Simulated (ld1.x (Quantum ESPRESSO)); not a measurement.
# A TM potential for Pt, from input to tests

Aim: build the potential from the settings below, then test how well it stands in for the atom: other configurations, scattering, ghost states and the plane-wave cutoff that it needs.

The numbers are computed with ld1.x (Quantum ESPRESSO) 7.5 (PW91, fully relativistic, spin-unpolarised reference atom).

2 further runs of the same task are left out: 1 that didn't finish, 1 set aside as unsound or not needed.

## Step 1: Starting point

Typed settings, in words:

```
element                 : platinum (Pt, Z = 78)
type                    : norm-conserving Troullier–Martins (Kleinman–Bylander form)
frozen core             : [Kr] 4d10 4f14 5s2
valence charge          : 16
reference configuration : 5p6 5d9 6s1 6p0
partial waves           : 6s (bound): rc 2.60 bohr; 5d (bound): rc 1.95 bohr; 5p (bound): rc 1.35 bohr
local potential         : the p channel
core correction         : a·sin(br)/r model core inside 0.90 bohr
```

The nodes and maxima of the atom's own shells, from an earlier all-electron run, set the scale for the radii.

All-electron outer shells of the reference configuration (PW91, scalar-relativistic, ld1.x):

```json
{"shell": "5s", "level (eV)": "-101.93", "outermost node (bohr)": "0.49", "outermost maximum (bohr)": "0.87"}
{"shell": "4f", "level (eV)": "-70.18", "outermost node (bohr)": "–", "outermost maximum (bohr)": "0.38"}
{"shell": "5p", "level (eV)": "-56.09", "outermost node (bohr)": "0.53", "outermost maximum (bohr)": "0.98"}
{"shell": "5d", "level (eV)": "-6.20", "outermost node (bohr)": "0.57", "outermost maximum (bohr)": "1.26"}
{"shell": "6s", "level (eV)": "-5.73", "outermost node (bohr)": "1.14", "outermost maximum (bohr)": "2.38"}
{"shell": "6p", "level (eV)": "-0.91", "outermost node (bohr)": "1.36", "outermost maximum (bohr)": "3.69"}
```

## Step 2: Generating the potential

Contents of Pt.in:

```
 &input
   title='Pt', zed=78., rel=2, dft='PW91', iswitch=3,
   config='[Xe] 4f14 5d9 6s1 6p0', rel_dist='average',
   nld=5, rlderiv=2.85, eminld=-6.0, emaxld=5.0, deld=0.02
 /
 &inputp
   pseudotype=2, tm=.true., lloc=1,
   nlcc=.true., rcore=0.90,
   file_pseudopw='Pt.UPF', file_wfcaegen='ae.wfc', file_wfcncgen='nc.wfc', file_beta='beta', file_chi='chi'
 /
3
6S  1  0   1.00   0.00  2.60  2.60  0.0
5D  3  2   9.00   0.00  1.95  1.95  0.0
5P  2  1   6.00   0.00  1.35  1.35  0.0
 &test
   configts(1)='5p6 5d9 6s1 6p0'
 /
```

Launch:

```bash
$ ld1.x < Pt.in > Pt.out
```

What the program wrote to Pt.out (without the banner and most projector matrices):

```text
     Program LD1 v.7.5
 state nlj           5           2   1.5000000000000000       not converged
 state nlj           5           2   2.5000000000000000       not converged
 state nlj           5           1   1.5000000000000000       not converged
 state nlj           4           3   2.5000000000000000       not converged
 state nlj           4           3   3.5000000000000000       not converged
 state nlj           5           2   1.5000000000000000       not converged
 state nlj           5           2   2.5000000000000000       not converged
 state nlj           6           0  0.50000000000000000       not converged
 state nlj           6           1  0.50000000000000000       not converged
 state nlj           6           1   1.5000000000000000       not converged
 classical turning point too close to mesh           6           1           1
 classical turning point too close to mesh           6           1          -2
 state nlj           6           1  0.50000000000000000       not converged
 state nlj           6           1   1.5000000000000000       not converged
 state nlj           6           1   1.5000000000000000       not converged
     --------------------------- All-electron run ----------------------------

     Pt
     dirac relativistic calculation

     atomic number is 78.00
     dft =PW91   lsd =0 sic =0 latt =0  beta=0.20 tr2=1.0E-14
     Exchange-correlation= PW91
                           (   1   4   2   2   0   0   0)
     mesh =1277 r(mesh) =  98.81913 a.u. xmin = -7.00 dx = 0.01250
     1 Ry =  13.60569312 eV, c = 137.03599908

     n l j   nl                  e(Ry)          e(Ha)          e(eV)
     Spin orbit split results
     1 0 0.5 1S 1( 2.00)     -5756.4869     -2878.2435    -78320.9943
     2 0 0.5 2S 1( 2.00)     -1010.4655      -505.2327    -13748.0831
     2 1 0.5 2P 1( 2.00)      -968.3763      -484.1882    -13175.4312
     2 1 1.5 2P 1( 4.00)      -841.2460      -420.6230    -11445.7351
     3 0 0.5 3S 1( 2.00)      -237.3262      -118.6631     -3228.9874
     3 1 0.5 3P 1( 2.00)      -218.4584      -109.2292     -2972.2773
     3 1 1.5 3P 1( 4.00)      -190.5124       -95.2562     -2592.0530
     4 0 0.5 4S 1( 2.00)       -50.9937       -25.4968      -693.8044
     4 1 0.5 4P 1( 2.00)       -42.9930       -21.4965      -584.9494
     4 1 1.5 4P 1( 4.00)       -36.3358       -18.1679      -494.3734
     3 2 1.5 3D 1( 4.00)      -159.1372       -79.5686     -2165.1720
     3 2 2.5 3D 1( 6.00)      -153.1151       -76.5575     -2083.2370
     5 0 0.5 5S 1( 2.00)        -7.4737        -3.7369      -101.6853
     5 1 0.5 5P 1( 2.00)        -4.9239        -2.4620       -66.9934
     5 1 1.5 5P 1( 4.00)        -3.8248        -1.9124       -52.0385
     4 2 1.5 4D 1( 4.00)       -23.2445       -11.6222      -316.2573
     4 2 2.5 4D 1( 6.00)       -22.0069       -11.0034      -299.4185
     4 3 2.5 4F 1( 6.00)        -5.2858        -2.6429       -71.9167
     4 3 3.5 4F 1( 8.00)        -5.0318        -2.5159       -68.4618
     5 2 1.5 5D 1( 3.60)        -0.5172        -0.2586        -7.0371
     5 2 2.5 5D 1( 5.40)        -0.4195        -0.2098        -5.7077
     6 0 0.5 6S 1( 1.00)        -0.4222        -0.2111        -5.7448
     6 1 0.5 6P 1( 0.00)        -0.0944        -0.0472        -1.2838
     6 1 1.5 6P 1( 0.00)        -0.0592        -0.0296        -0.8052
     Averaged results
     1 0     1S 1( 2.00)     -5756.4869     -2878.2435    -78320.9943
     2 0     2S 1( 2.00)     -1010.4655      -505.2327    -13748.0831
     2 1     2P 1( 6.00)      -883.6228      -441.8114    -12022.3005
     3 0     3S 1( 2.00)      -237.3262      -118.6631     -3228.9874
     3 1     3P 1( 6.00)      -199.8277       -99.9139     -2718.7944
     4 0     4S 1( 2.00)       -50.9937       -25.4968      -693.8044
     4 1     4P 1( 6.00)       -38.5548       -19.2774      -524.5654
     3 2     3D 1(10.00)      -155.5239       -77.7620     -2116.0110
     5 0     5S 1( 2.00)        -7.4737        -3.7369      -101.6853
     5 1     5P 1( 6.00)        -4.1911        -2.0956       -57.0235
     4 2     4D 1(10.00)       -22.5019       -11.2510      -306.1540
     4 3     4F 1(14.00)        -5.1407        -2.5703       -69.9424
     5 2     5D 1( 9.00)        -0.4586        -0.2293        -6.2395
     6 0     6S 1( 1.00)        -0.4222        -0.2111        -5.7448
     6 1     6P 1( 0.00)        -0.0709        -0.0355        -0.9647

     final scf error:  2.2E-15 reached in  39 iterations

     Etot =  -36897.085010 Ry,  -18448.542505 Ha, -502010.415779 eV

     Ekin =   42231.759469 Ry,   21115.879734 Ha,  574592.359374 eV
     Encl =  -92789.141834 Ry,  -46394.570917 Ha,-1262460.588942 eV
     Eh   =   14378.325363 Ry,    7189.162682 Ha,  195627.082514 eV
     Exc  =    -718.028008 Ry,    -359.014004 Ha,   -9769.268725 eV

     normalization and overlap integrals

     s(1S/1S) =  1.000000  <r> =   0.0171  <r2> =    0.0004  r(max) =   0.0106
     s(2S/2S) =  1.000000  <r> =   0.0717  <r2> =    0.0061  r(max) =   0.0612
     s(2P/2P) =  1.000000  <r> =   0.0591  <r2> =    0.0044  r(max) =   0.0459
     s(2P/2P) =  1.000000  <r> =   0.0675  <r2> =    0.0055  r(max) =   0.0526
     s(3S/3S) =  1.000000  <r> =   0.1865  <r2> =    0.0399  r(max) =   0.1726
     s(3P/3P) =  1.000000  <r> =   0.1768  <r2> =    0.0365  r(max) =   0.1622
     s(3P/3P) =  1.000000  <r> =   0.1923  <r2> =    0.0429  r(max) =   0.1770
     s(4S/4S) =  1.000000  <r> =   0.4149  <r2> =    0.1945  r(max) =   0.3890
     s(4P/4P) =  1.000000  <r> =   0.4179  <r2> =    0.1989  r(max) =   0.3890
     s(4P/4P) =  1.000000  <r> =   0.4518  <r2> =    0.2321  r(max) =   0.4193
     s(3D/3D) =  1.000000  <r> =   0.1676  <r2> =    0.0330  r(max) =   0.1378
     s(3D/3D) =  1.000000  <r> =   0.1723  <r2> =    0.0347  r(max) =   0.1413
     s(5S/5S) =  1.000000  <r> =   0.9531  <r2> =    1.0201  r(max) =   0.8657
     s(5P/5P) =  1.000000  <r> =   1.0347  <r2> =    1.2119  r(max) =   0.9215
     s(5P/5P) =  1.000000  <r> =   1.1356  <r2> =    1.4620  r(max) =   1.0058
     s(4D/4D) =  1.000000  <r> =   0.4617  <r2> =    0.2467  r(max) =   0.4141
     s(4D/4D) =  1.000000  <r> =   0.4729  <r2> =    0.2587  r(max) =   0.4246
     s(4F/4F) =  1.000000  <r> =   0.5125  <r2> =    0.3202  r(max) =   0.3842
     s(4F/4F) =  1.000000  <r> =   0.5199  <r2> =    0.3295  r(max) =   0.3890
     s(5D/5D) =  1.000000  <r> =   1.6481  <r2> =    3.2924  r(max) =   1.2439
     s(5D/5D) =  1.000000  <r> =   1.7384  <r2> =    3.6965  r(max) =   1.2754
     s(6S/6S) =  1.000000  <r> =   2.9295  <r2> =    9.9210  r(max) =   2.3828
     s(6P/6P) =  1.000000  <r> =   4.4706  <r2> =   23.9362  r(max) =   3.2569
     s(6P/6P) =  1.000000  <r> =   5.2110  <r2> =   32.4876  r(max) =   3.8798

     ------------------------ End of All-electron run ------------------------

     --------------------- Generating NC pseudopotential ---------------------

      Generating local pot.: lloc=1, j= 0.50, matching radius rcloc =   1.3500

      Generating local pot.: lloc=1, j= 1.50, matching radius rcloc =   1.3500

      Computing core charge for nlcc:

       r > 0.91 : true rho core
       r < 0.91 : rho core = a sin(br)/r    a=  22.10  b=   2.90

      Integrated core pseudo-charge :   9.62

     Fully relativistic calculation: |psi|^2

     Wfc 6S LC norm =  0.99994346 SC norm =  0.00005433 missing  0.00000221

     Wfc 5D LC norm =  0.99980242 SC norm =  0.00019755 missing  0.00000003

     Wfc 5D LC norm =  0.99982011 SC norm =  0.00017829 missing  0.00000160

      Wfc   6S  rcut= 2.568  Using Troullier-Martins method

      Wfc   5D  rcut= 1.951  Using Troullier-Martins method

      Wfc   5D  rcut= 1.951  Using Troullier-Martins method

     ------------------- End of pseudopotential generation -------------------

 state nlj           5           2   1.5000000000000000       not converged
 state nlj           5           2   2.5000000000000000       not converged
 state nlj           5           1   1.5000000000000000       not converged
 state nlj           4           3   2.5000000000000000       not converged
 state nlj           4           3   3.5000000000000000       not converged
 state nlj           5           2   1.5000000000000000       not converged
 state nlj           5           2   2.5000000000000000       not converged
 state nlj           6           0  0.50000000000000000       not converged
 state nlj           6           1  0.50000000000000000       not converged
 state nlj           6           1   1.5000000000000000       not converged
 classical turning point too close to mesh           6           1           1
 classical turning point too close to mesh           6           1          -2
 state nlj           6           1  0.50000000000000000       not converged
 state nlj           6           1   1.5000000000000000       not converged
 state nlj           6           1   1.5000000000000000       not converged
     [... the all-electron block is printed once more ...]


     Computing logarithmic derivative in   2.85640
     Computing logarithmic derivative in   2.85640
     Computing the partial wave expansion
     R is outside the sphere for l=    0 j= 0.50
       no projector for channel:   1
       no projector for channel:   1
     R is outside the sphere for l=    2 j= 1.50
     R is outside the sphere for l=    2 j= 2.50

     ---------------------- Testing the pseudopotential ----------------------

     Pt
     dirac relativistic calculation

     atomic number is 78.00   valence charge is 16.00
     dft =PW91   lsd =0 sic =0 latt =0  beta=0.20 tr2=1.0E-14
     mesh =1277 r(mesh) =  98.81913 xmin = -7.00 dx = 0.01250

     n l  j  nl             e AE (Ry)       e PS (Ry)    De AE-PS (Ry)
     2 1 0.5 5P   1( 2.00)       -4.92392       -4.15365       -0.77027  !
     2 1 1.5 5P   1( 4.00)       -3.82476       -4.15365        0.32889  !
     3 2 1.5 5D   1( 3.60)       -0.51722       -0.51722       -0.00000
     3 2 2.5 5D   1( 5.40)       -0.41951       -0.41951        0.00001
     1 0 0.5 6S   1( 1.00)       -0.42223       -0.42223        0.00000
     3 1 0.5 6P   1( 0.00)       -0.09436       -0.07133       -0.02303  !
     3 1 1.5 6P   1( 0.00)       -0.05918       -0.07133        0.01215  !

     eps = 3.9E-15  iter = 25

     Etot =  -36897.085010 Ry,  -18448.542505 Ha, -502010.415779 eV
     Etotps =  -197.361198 Ry,     -98.680599 Ha,   -2685.235893 eV

     Ekin =      68.712747 Ry,      34.356374 Ha,     934.884554 eV
     Encl =    -377.164128 Ry,    -188.582064 Ha,   -5131.579386 eV
     Ehrt =     152.660036 Ry,      76.330018 Ha,    2077.045604 eV
     Ecxc =     -43.412862 Ry,     -21.706431 Ha,    -590.662081 eV
     (Ecc =     -19.301815 Ry,      -9.650908 Ha,    -262.614572 eV)
     Epseu=       1.843009 Ry,       0.921505 Ha,      25.075416 eV

     ---------------------- End of pseudopotential test ----------------------
```

It took 3.1 s on 1 thread, shared host. (Generation and the later configuration tests together.)

(Part 1 of 2 ends here.)
